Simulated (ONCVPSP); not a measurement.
# Bi: generating and testing an ONCV potential

Task: generate the file, and judge it by its errors in other configurations, its logarithmic derivatives, its ghosts and its cutoff.

Program: ONCVPSP 4.0.1.1 (patched build). Reference atom: LDA (Perdew-Wang 92), scalar-relativistic, spherical and spin-unpolarised. All values are calculated.

### Step 1. Settings

The settings as typed:

```
element                 : bismuth (Bi, Z = 83)
type                    : optimised norm-conserving Vanderbilt (ONCV)
frozen core             : [Kr] 4d10 4f14
valence charge          : 23
reference configuration : 5s2 5p6 5d10 6s2 6p1 (charge +2)
partial waves           : 5s+6s: rc 1.55 bohr, ncon 3, nbas 7, qcut 6.6 1/bohr, 2 projectors; 5p+6p: rc 1.70 bohr, ncon 4, nbas 7, qcut 5 1/bohr, 2 projectors; 5d: rc 1.30 bohr, ncon 4, nbas 7, qcut 5.4 1/bohr, local
local potential         : the d channel
core correction         : not asked for
```

The nodes and maxima of the atom's own shells, from an earlier all-electron run, set the scale for the radii.

All-electron outer shells of the reference configuration (LDA (PZ), scalar-relativistic, ld1.x):

```
shell  level (eV)  outermost node (bohr)  outermost maximum (bohr)
   4d     -447.63                   0.19                      0.38
   5s     -175.70                   0.44                      0.77
   4f     -170.67                      –                      0.34
   5p     -113.61                   0.48                      0.86
   5d      -44.72                   0.51                      1.03
   6s      -31.12                   0.98                      1.83
   6p      -19.55                   1.14                      2.27
```

### Step 2. The generation run

Input file Bi.dat:

```
# ATOM AND REFERENCE CONFIGURATION
# atsym  z   nc   nv     iexc    psfile
  Bi 83.00   10    5  -001012      upf
#
#   n    l    f
    1    0    2.00
    2    0    2.00
    2    1    6.00
    3    0    2.00
    3    1    6.00
    3    2   10.00
    4    0    2.00
    4    1    6.00
    4    2   10.00
    4    3   14.00
    5    0    2.00
    5    1    6.00
    5    2   10.00
    6    0    2.00
    6    1    1.00
#
# PSEUDOPOTENTIAL AND OPTIMIZATION
# lmax
    2
#
#   l,   rc,      ep,       ncon, nbas, qcut
    0    1.55    0.00    3    7    6.60
    1    1.70    0.00    4    7    5.00
    2    1.30    0.00    4    7    5.40
#
# LOCAL POTENTIAL
# lloc, lpopt,  rc(5),   dvloc0
    2    5    1.30    0.00
#
# VANDERBILT-KLEINMAN-BYLANDER PROJECTORs
# l, nproj, debl
    0    2    3.30
    1    2    2.00
    2    0    2.50
#
# MODEL CORE CHARGE
# icmod, fcfact, rcfact
    0    0.00    0.00
#
# LOG DERIVATIVE ANALYSIS
# epsh1, epsh2, depsh
   -8.00    5.00    0.04
#
# OUTPUT GRID
# rlmax, drl
    6.00    0.01
#
# TEST CONFIGURATIONS
# ncnf
    4
# nvcnf
#   n    l    f
    5
    5    0    2.00
    5    1    6.00
    5    2   10.00
    6    0    2.00
    6    1    3.00
#
    5
    5    0    2.00
    5    1    6.00
    5    2   10.00
    6    0    2.00
    6    1    2.00
#
    5
    5    0    2.00
    5    1    6.00
    5    2   10.00
    6    0    2.00
    6    1    0.00
#
    5
    5    0    2.00
    5    1    6.00
    5    2   10.00
    6    0    2.00
    6    1    2.50
#
```

Started as:

```
$ oncvpsp.x < Bi.dat > Bi.out
```

Output in Bi.out (without the consistency checks and plot data):

```text
ONCVPSP  (Optimized Norm-Conservinng Vanderbilt PSeudopotential)
scalar-relativistic version 4.0.1.1, modified

#   n    l    f        energy (Ha)
    1    0    2.00    -3.3308083E+03
    2    0    2.00    -5.9903447E+02
    2    1    6.00    -5.1260909E+02
    3    0    2.00    -1.4508096E+02
    3    1    6.00    -1.2039921E+02
    3    2   10.00    -9.5600282E+01
    4    0    2.00    -3.3773115E+01
    4    1    6.00    -2.5686003E+01
    4    2   10.00    -1.6449743E+01
    4    3   14.00    -6.2719175E+00
    5    0    2.00    -6.4569379E+00
    5    1    6.00    -4.1754123E+00
    5    2   10.00    -1.6434740E+00
    6    0    2.00    -1.1436065E+00
    6    1    1.00    -7.1819985E-01

Reference configufation results
  iterations    24
  all-electron total energy (Ha)   -2.15184395D+04

Begin loop to  construct optimized pseudo wave functions
and semi-local pseudopoentials for all angular momenta

Calculating optimized projector #   1

 for l=   0

    Fraction of norm inside rc  0.987893
    Optimizing pswf for qcut=   6.60 a_B^-1,  ecut=  21.80 Ha
    Residual kinetic energy error=  2.19D-05 Ha

    Energy error per electron        Cutoff
         Ha          eV             Ha
         0.01000     0.27211        8.78
         0.00100     0.02721       11.12
         0.00010     0.00272       17.25
         0.00001     0.00027       55.69

Calculating optimized projector #   2

 for l=   0

    Fraction of norm inside rc  0.206275
    Optimizing pswf for qcut=   6.60 a_B^-1,  ecut=  21.80 Ha
    Residual kinetic energy error=  2.27D-04 Ha

    Energy error per electron        Cutoff
         Ha          eV             Ha
         0.01000     0.27211        8.43
         0.00100     0.02721       17.78
         0.00010     0.00272       33.50
         0.00001     0.00027       83.59

Calculating optimized projector #   1

 for l=   1

    Fraction of norm inside rc  0.977980
    Optimizing pswf for qcut=   5.00 a_B^-1,  ecut=  12.51 Ha
    Residual kinetic energy error=  2.11D-02 Ha

    Energy error per electron        Cutoff
         Ha          eV             Ha
         0.01000     0.27211       14.72
         0.00100     0.02721       45.04
         0.00010     0.00272       53.56
         0.00001     0.00027       72.36

Calculating optimized projector #   2

 for l=   1

    Fraction of norm inside rc  0.120008
    Optimizing pswf for qcut=   5.00 a_B^-1,  ecut=  12.51 Ha
    Residual kinetic energy error=  8.59D-03 Ha

    Energy error per electron        Cutoff
         Ha          eV             Ha
         0.01000     0.27211       12.23
         0.00100     0.02721       17.14
         0.00010     0.00272       33.14
         0.00001     0.00027       51.70

Calculating optimized projector #   1

 for l=   2

    Fraction of norm inside rc  0.624486
    Optimizing pswf for qcut=   5.39 a_B^-1,  ecut=  14.50 Ha
    Residual kinetic energy error=  1.06D-01 Ha

    Energy error per electron        Cutoff
         Ha          eV             Ha
         0.01000     0.27211       32.18
         0.00100     0.02721       83.73
         0.00010     0.00272      100.74
         0.00001     0.00027      116.87

Construct Vanderbilt / Kleinmman-Bylander projectors

B matrix Hermiticity error, ll=   0
   1   2    1.5399E-03

  Orthonormal projector coefficients  1.0546E+01  7.4730E+00

B matrix Hermiticity error, ll=   1
   1   2    6.7523E-04

  Orthonormal projector coefficients  5.2112E+00 -2.9385E+00

Pseudoatom total energy -214.858636

Diagnostic tests using Vanderbilt-Kleinman-Bylander pseudopotentials
  1 or more projectors used as specified by nproj input data

   l    rcore       rmatch      e in        delta e   norm test  slope test

   0   1.5541243   1.6013109  -6.4569379   0.0000256   1.0002799   1.0002409
   0   1.5541243   1.6013109  -1.1436065   0.0000421   1.0001218   0.9999252

   1   1.7000256   1.7516421  -4.1754123  -0.0000016   1.0002934   1.0002780
   1   1.7000256   1.7516421  -0.7181999   0.0000064   1.0000413   1.0000403

   2   1.3066050   1.3462763  -1.6434740  -0.0000122   0.9999993   1.0000247

 Testing for bound ghosts
   n   l    E NL Schr. Eq   E Basis Diag.   E Cutoff

   1   0       -6.456912       -6.456442     79.51
   2   0       -1.143564       -1.136808     79.51

   2   1       -4.175414       -4.175308     78.04
   3   1       -0.718193       -0.700603     78.04

 Testing for highly-localized positive-energy ghosts
       l    <radius>/rc     E Basis Diag.   E Cutoff

Test configuration 0

   n   l     f        eae           eps        diff
   1   0  2.0000-3330.80829073
   2   0  2.0000 -599.03446842
   2   1  6.0000 -512.60908759
   3   0  2.0000 -145.08096191
   3   1  6.0000 -120.39921226
   3   2 10.0000  -95.60028234
   4   0  2.0000  -33.77311502
   4   1  6.0000  -25.68600307
   4   2 10.0000  -16.44974295
   4   3 14.0000   -6.27191748
   5   0  2.0000   -6.45693788   -6.45691228    2.56D-05
   5   1  6.0000   -4.17541226   -4.17541383   -1.57D-06
   5   2 10.0000   -1.64347395   -1.64348614   -1.22D-05
   6   0  2.0000   -1.14360653   -1.14356439    4.21D-05
   6   1  1.0000   -0.71819985   -0.71819345    6.40D-06

    Total energies and differences
      AE_ref= -2.15184395D+04  AE_tst= -2.15184395D+04  dif=  0.00D+00
      PS_ref= -2.14858636D+02  PS_tst= -2.14858636D+02  dif= -7.96D-13
      PSP excitation error=  7.96D-13

Test configuration 1

   n   l     f        eae           eps        diff
   1   0  2.0000-3330.15245566
   2   0  2.0000 -598.38156257
   2   1  6.0000 -511.95593054
   3   0  2.0000 -144.42885564
   3   1  6.0000 -119.74708189
   3   2 10.0000  -94.94825476
   4   0  2.0000  -33.12155303
   4   1  6.0000  -25.03450823
   4   2 10.0000  -15.79836772
   4   3 14.0000   -5.62067486
   5   0  2.0000   -5.80742995   -5.80642387    1.01D-03
   5   1  6.0000   -3.52647088   -3.52620450    2.66D-04
   5   2 10.0000   -0.99915966   -0.99915748    2.18D-06
   6   0  2.0000   -0.54235648   -0.54227420    8.23D-05
   6   1  3.0000   -0.17524314   -0.17523984    3.30D-06

    Total energies and differences
      AE_ref= -2.15184395D+04  AE_tst= -2.15193107D+04  dif= -8.71D-01
      PS_ref= -2.14858636D+02  PS_tst= -2.15730262D+02  dif= -8.72D-01
      PSP excitation error=  3.98D-04

Test configuration 2

   n   l     f        eae           eps        diff
   1   0  2.0000-3330.45571486
   2   0  2.0000 -598.68382198
   2   1  6.0000 -512.25827829
   3   0  2.0000 -144.73086746
   3   1  6.0000 -120.04910291
   3   2 10.0000  -95.25023556
   4   0  2.0000  -33.42340993
   4   1  6.0000  -25.33634686
   4   2 10.0000  -16.10016945
   4   3 14.0000   -5.92243802
   5   0  2.0000   -6.10871166   -6.10796778    7.44D-04
   5   1  6.0000   -3.82762216   -3.82743501    1.87D-04
   5   2 10.0000   -1.29879103   -1.29879513   -4.09D-06
   6   0  2.0000   -0.82506670   -0.82498820    7.85D-05
   6   1  2.0000   -0.43042884   -0.43042092    7.92D-06

    Total energies and differences
      AE_ref= -2.15184395D+04  AE_tst= -2.15190113D+04  dif= -5.72D-01
      PS_ref= -2.14858636D+02  PS_tst= -2.15430701D+02  dif= -5.72D-01
      PSP excitation error=  2.65D-04

Test configuration 3

   n   l     f        eae           eps        diff
   1   0  2.0000-3331.20036166
   2   0  2.0000 -599.42357695
   2   1  6.0000 -512.99844150
   3   0  2.0000 -145.46915157
   3   1  6.0000 -120.78742265
   3   2 10.0000  -95.98841027
   4   0  2.0000  -34.16062510
   4   1  6.0000  -26.07342650
   4   2 10.0000  -16.83702985
   4   3 14.0000   -6.65904373
   5   0  2.0000   -6.84186917   -6.84312148   -1.25D-03
   5   1  6.0000   -4.55951036   -4.55984288   -3.33D-04
   5   2 10.0000   -2.02264980   -2.02268521   -3.54D-05
   6   0  2.0000   -1.48745456   -1.48750570   -5.11D-05

    Total energies and differences
      AE_ref= -2.15184395D+04  AE_tst= -2.15175682D+04  dif=  8.71D-01
      PS_ref= -2.14858636D+02  PS_tst= -2.13986897D+02  dif=  8.72D-01
      PSP excitation error= -4.29D-04

Test configuration 4

   n   l     f        eae           eps        diff
   1   0  2.0000-3330.29699370
   2   0  2.0000 -598.52570976
   2   1  6.0000 -512.10011311
   3   0  2.0000 -144.57291266
   3   1  6.0000 -119.89114279
   3   2 10.0000  -95.09229855
   4   0  2.0000  -33.26555778
   4   1  6.0000  -25.17850712
   4   2 10.0000  -15.94235327
   4   3 14.0000   -5.76464718
   5   0  2.0000   -5.95124454   -5.95032053    9.24D-04
   5   1  6.0000   -3.67025155   -3.67001310    2.38D-04
   5   2 10.0000   -1.14236215   -1.14236334   -1.19D-06
   6   0  2.0000   -0.67829933   -0.67821624    8.31D-05
   6   1  2.5000   -0.29793883   -0.29793307    5.76D-06

    Total energies and differences
      AE_ref= -2.15184395D+04  AE_tst= -2.15191929D+04  dif= -7.53D-01
      PS_ref= -2.14858636D+02  PS_tst= -2.15612422D+02  dif= -7.54D-01
      PSP excitation error=  3.47D-04
```

Wall time 4.5 s (1 thread of Neoverse-N1, shared host).

Partial waves on a coarse radial grid (AE all-electron, PS pseudo):

```tsv
r (bohr)	5s AE	5s PS	5p AE	5p PS
0.085	0.1763	0.2300	0.2169	0.0277
0.170	0.2518	0.4496	0.2450	0.1067
0.255	-0.6116	0.6489	-0.4852	0.2274
0.340	-0.6761	0.8197	-0.6586	0.3764
0.425	-0.1348	0.9555	-0.3107	0.5397
0.510	0.5051	1.0522	0.2062	0.7041
0.595	0.9854	1.1080	0.6679	0.8578
0.680	1.2488	1.1238	0.9894	0.9897
0.765	1.3277	1.1024	1.1642	1.0887
0.850	1.2817	1.0493	1.2209	1.1455
0.935	1.1634	0.9710	1.1936	1.1536
1.020	1.0128	0.8750	1.1142	1.1128
1.105	0.8557	0.7689	1.0068	1.0301
1.190	0.7072	0.6597	0.8884	0.9187
1.275	0.5747	0.5532	0.7701	0.7946
1.360	0.4610	0.4537	0.6584	0.6725
1.445	0.3660	0.3646	0.5569	0.5624
1.530	0.2882	0.2881	0.4670	0.4682
1.615	0.2254	0.2253	0.3888	0.3888
1.700	0.1752	0.1752	0.3219	0.3218
1.785	0.1356	0.1356	0.2652	0.2651
1.870	0.1046	0.1045	0.2176	0.2175
1.955	0.0803	0.0803	0.1779	0.1779
2.040	0.0616	0.0615	0.1451	0.1450
2.125	0.0470	0.0470	0.1180	0.1179
2.210	0.0359	0.0358	0.0957	0.0957
```

### Step 3. Transferability, from the output's test configurations

Excitation and ionisation energies from 5s2 5p6 5d10 6s2 6p1, with the error of the potential.

```tsv
valence configuration	charge	ΔE all-electron (eV)	error AE − PS (meV)
5s2 5p6 5d10 6s2 6p3	0	-23.707	+11
5s2 5p6 5d10 6s2 6p2	+1	-15.559	+7.2
5s2 5p6 5d10 6s2 6p0	+3	23.710	-12
5s2 5p6 5d10 6s2 6p2.5	+0.5	-20.502	+9.4
```

### Step 4. Scattering by logarithmic derivatives

Taken from the files of the generation run. The phase is arctan(r·R′/R) of the radial function R, unwrapped, with energies in Ha. A pole is an energy at which the radial function vanishes at the test radius. The pseudo phase is shifted by a multiple of π to meet the all-electron one at the reference energy. Levels narrower than the energy grid can be missing from the poles. The last column is the largest difference on the grid between −0.5 and +0.5 Ha.

| channel | radius (bohr) | reference (Ha) | poles AE | poles PS | window around the reference with phases within 0.05 rad (Ha) | largest difference near zero (rad) |
| --- | --- | --- | --- | --- | --- | --- |
| s | 1.57 | -1.14 | -6.26, 4.64 | -6.26, 4.03 | below 4.6 | 0.001 |
| p | 1.72 | -0.72 | -3.95, 4.77 | -3.95, 4.70 | the whole range | 0.000 |
| d | 1.32 | -1.64 | 1.05 | 1.06 | the whole range | 0.000 |

Phases (rad) along the scan:

```tsv
E (Ha)	s AE	s PS	d AE	d PS
-7.96	1.269	1.270	1.272	1.272
-7.24	1.131	1.131	1.242	1.242
-6.52	-1.274	-1.274	1.200	1.201
-5.80	-1.715	-1.715	1.142	1.142
-5.08	-1.804	-1.803	1.052	1.052
-4.36	-1.871	-1.871	0.897	0.897
-3.64	-1.951	-1.951	0.583	0.583
-2.92	-2.071	-2.071	-0.071	-0.071
-2.20	-2.290	-2.290	-0.799	-0.799
-1.48	-2.766	-2.766	-1.175	-1.175
-0.76	-3.568	-3.568	-1.359	-1.359
-0.04	-4.113	-4.114	-1.466	-1.466
0.68	-4.360	-4.362	-1.540	-1.539
1.40	-4.489	-4.492	-1.597	-1.597
2.12	-4.567	-4.573	-1.647	-1.647
2.84	-4.622	-4.632	-1.697	-1.697
3.56	-4.663	-4.681	-1.752	-1.752
4.28	-4.697	-4.731	-1.819	-1.821
5.00	-4.727	-4.805	-1.913	-1.920
```

### Step 5. Plane-wave cutoff and ghosts

Read off the output, the cutoffs (Ha) at which the residual kinetic energy of the hardest occupied pseudo-wave falls to 1 and 0.1 mHa per electron: 84 Ha and 101 Ha.

The program's own ghost test: no bound ghost flagged; no localised positive-energy state flagged.

Cutoff (Ha) at which the first wave of each channel reaches a given error (Ha per electron):

```tsv
error	s	p	d
1.0e-02	8.8	14.7	32.2
3.2e-03	10.0	34.3	62.5
1.0e-03	11.1	45.0	83.7
3.2e-04	12.2	49.9	93.6
1.0e-04	17.2	53.6	100.7
3.2e-05	20.5	58.4	107.5
1.0e-05	55.7	72.4	116.9
```

### Step 6. Outcome

```
                                                quantity                              value
  cutoffs for 1 and 0.1 mHa per electron, occupied waves                   84 Ha and 101 Ha
                                            bound ghosts                         none found
                                          GHOST(+) flags                 none at low energy
                            largest test error (AE − PS)  -12 meV, for 5s2 5p6 5d10 6s2 6p0
largest phase difference near zero energy, channels read                          0.001 rad
```

**Reading.** By total energies transferability is good: the largest error is 12 meV on 23.7 eV, for 5s2 5p6 5d10 6s2 6p0. The potential is very hard: the looser tolerance needs 84 Ha. At the looser tolerance the 5d wave is the slowest; 5p needs 45 Ha. It is free of bound ghosts as far as tested. Near zero energy the phases of the channels with partial waves agree within 0.001 rad. Note that the frozen 4f shell (-171 eV) lies hardly deeper, if at all, than the valence 5s shell (-176 eV). These are tests on the free atom; a crystal test is still owed.
